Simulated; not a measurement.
# One shape, several levels: SeF2 (SMILES F[Se]F)

Aim: a comparison of 5 runs (BLYP/STO-3G, CAM-B3LYP/STO-3G, UB3LYP/STO-3G, UPBE/STO-3G, UMP2/STO-3G) of SeF2. 

Program for the calculation: unnamed code.

41 further runs of the same task are left out: 11 that didn't finish, 30 set aside as unsound or not needed.

**1. Starting point**

SeF2 has 3 atoms, charge 0, and is taken as a singlet. As SMILES, `F[Se]F`. The F2–Se1 distance was set to 2.242 Å, away from the relaxed value.

Bond lengths: Se1–F3 1.792 Å.

**2. A single-point energy at BLYP/STO-3G (run 1)**

input.yaml

```yaml
crystal:
  periodic: [false, false, false]
  atoms:
    - symbol: Se
      position_ang: [-0.323459, -0.005188, -1.115285]
    - symbol: F
      position_ang: [1.316670, -0.018700, 0.413670]
    - symbol: F
      position_ang: [-1.649249, 0.029292, 0.090055]
basis:
  gaussian:
    orbitals: STO-3G
hamiltonian:
  xc: {name: BLYP}
accuracy: high
```

Started as:

```sh
$ dft run input.yaml --threads 1 --pin off --max-ram 2610MiB --events-out events.jsonl --progress --plain --runs-dir runs
```

Log:

```text
Warning: RAYON_NUM_THREADS=1 ignored (pool sized by the plan → 1); use --threads N
Functional definition: BLYP
  name "BLYP"
  parameter beta = 0.0042
  parameter a = 0.04918
  parameter b = 0.132
  parameter c = 0.2533
  parameter d = 0.349
  exchange = b88_x(beta = beta)
  correlation = lyp_c(a = a, b = b, c = c, d = d)
404 factors; integrals over basis functions are off by at most 2.2e-8 eV
mean field evaluation 1: about -69969.7722 eV, gradient 1.3e1 eV
mean field evaluation 2: about -69884.5148 eV, gradient 1.2e2 eV
mean field evaluation 4: about -69970.5067 eV, gradient 5.1e0 eV
mean field evaluation 8: about -69970.5824 eV, gradient 3.6e-1 eV
mean field evaluation 16: about -69970.5829 eV, gradient 3.6e-6 eV
mean field -69970.58294850 eV, -2571.3714955928 hartree, gradient 1.8e-8 eV, S^2 0.000000; 0 other end points of the search recorded, 0 dependent functions left out
reference -69970.58297446 eV, -2571.3714965468 hartree; 26, 26 occupied and 2, 2 virtual orbitals, 404 factors
Total energy: -69970.58297446 eV, -2571.3714965468 hartree
```

It took 1.2 s on 1 thread of Arm Neoverse V1, shared host; peak memory 0.093 GiB.

**3. A single-point energy at CAM-B3LYP/STO-3G (run 2)**

job.yaml

```yaml
basis:
  gaussian:
    orbitals: STO-3G
crystal:
  periodic: [false, false, false]
  atoms:
    - {symbol: Se, position_ang: [-0.323459, -0.005188, -1.115285]}
    - {symbol: F, position_ang: [1.316670, -0.018700, 0.413670]}
    - {symbol: F, position_ang: [-1.649249, 0.029292, 0.090055]}
accuracy: high
magnetization:
  spin_polarized: false
  initial_magnetization: 0
hamiltonian:
  xc: {name: CAM-B3LYP}
```

Started as:

```sh
$ dft run job.yaml --threads 1 --pin off --max-ram 2610MiB --events-out events.jsonl --progress --plain --runs-dir runs
```

Log:

```text
Warning: RAYON_NUM_THREADS=1 ignored (pool sized by the plan → 1); use --threads N
Functional definition: CAM-B3LYP
  name "CAM-B3LYP"
  parameter alpha = 0.19
  parameter beta = 0.46
  parameter omega = 0.33/bohr
  parameter ac = 0.81
  exchange = (1 - alpha - beta)*b88_x + beta*b88_x_sr(omega) + alpha*exact_x + beta*exact_x_lr(omega)
  correlation = (1 - ac)*vwn5_c + ac*lyp_c
404 factors; integrals over basis functions are off by at most 2.2e-8 eV
136 factors; integrals over basis functions are off by at most 7.4e-10 eV
mean field evaluation 1: about -69971.9582 eV, gradient 2.0e1 eV
mean field evaluation 2: about -69967.1979 eV, gradient 3.8e1 eV
mean field evaluation 4: about -69974.2523 eV, gradient 2.4e0 eV
mean field evaluation 8: about -69974.2723 eV, gradient 1.1e-1 eV
mean field evaluation 16: about -69974.2723 eV, gradient 1.7e-6 eV
mean field -69974.27232133 eV, -2571.5070775437 hartree, gradient 2.6e-8 eV, S^2 0.000000; 0 other end points of the search recorded, 0 dependent functions left out
reference -69974.27233056 eV, -2571.5070778827 hartree; 26, 26 occupied and 2, 2 virtual orbitals, 404 factors
Total energy: -69974.27233056 eV, -2571.5070778827 hartree
```

Run time: 1.4 s. Hardware: 1 thread of Arm Neoverse V1, shared host; peak memory 0.098 GiB.

Runs 3 to 4 aren't shown in full; the table further down has their settings and results.

**4. The energy at UMP2/STO-3G (run 5)**

job.yaml

```yaml
crystal:
  periodic: [false, false, false]
  atoms:
    - symbol: Se
      position_ang: [-0.323459, -0.005188, -1.115285]
    - symbol: F
      position_ang: [1.316670, -0.018700, 0.413670]
    - symbol: F
      position_ang: [-1.649249, 0.029292, 0.090055]
basis:
  gaussian: {orbitals: STO-3G}
magnetization: {spin_polarized: true, initial_magnetization: 0}
correlation: {method: mp2, frozen_orbitals: {F: 1, Se: 9}}
accuracy: high
```

Started as:

```sh
$ dft run job.yaml --threads 1 --pin off --max-ram 2610MiB --events-out events.jsonl --progress --plain --runs-dir runs
```

Log, shortened:

```text
Warning: RAYON_NUM_THREADS=1 ignored (pool sized by the plan → 1); use --threads N
Functional definition: HF
  name "HF"
[...]
404 factors; integrals over basis functions are off by at most 2.2e-8 eV
[...]
mean field -69920.26536192 eV, -2569.5223583927 hartree, gradient 1.8e-8 eV, S^2 0.805893; 18 other end points of the search recorded, 0 dependent functions left out
11 core orbitals not correlated: weight in the atoms' cores, before any rotation towards them, 1.000 or more for the frozen orbitals, at most 0.000 for the correlated occupied ones
reference -69920.26536192 eV, -2569.5223583927 hartree; 15, 15 occupied and 2, 2 virtual orbitals, 404 factors
second order -0.95303035 eV of doubles, -0.00000000 eV of singles
Total energy: -69921.21839228 eV, -2569.5573816122 hartree
```

It took 1.7 s on 1 thread of Arm Neoverse V1, shared host.

**5. Overview of the runs**

```
run             level  frozen core orbitals   energy (Eh)  wall time
  1       BLYP/STO-3G                     –  -2571.371497      1.2 s
  2  CAM-B3LYP/STO-3G                     –  -2571.507078      1.4 s
  3     UB3LYP/STO-3G                     –  -2571.501857      2.5 s
  4       UPBE/STO-3G                     –  -2570.932109       12 s
  5       UMP2/STO-3G                    11  -2569.557382      1.7 s
```

**6. Results**

| quantity | value |
| --- | --- |
| run 5: total energy | -2569.55738 Eh |
| run 5: correlation energy (11 core orbitals frozen) | -35.0 mEh |
| run 5: ⟨S²⟩ of the reference determinant | 0.806 |

Totals of different functionals can't be ranked against each other. In runs 1, 2, 3, 4, 5 the basis is minimal, so the values are rough. Spin contamination of the reference: run 5 ⟨S²⟩ = 0.81. Where it is this large, the reference is a mixture of spin states, and values that rest on it are in doubt. All runs together took 18 s, the longest 12 s.
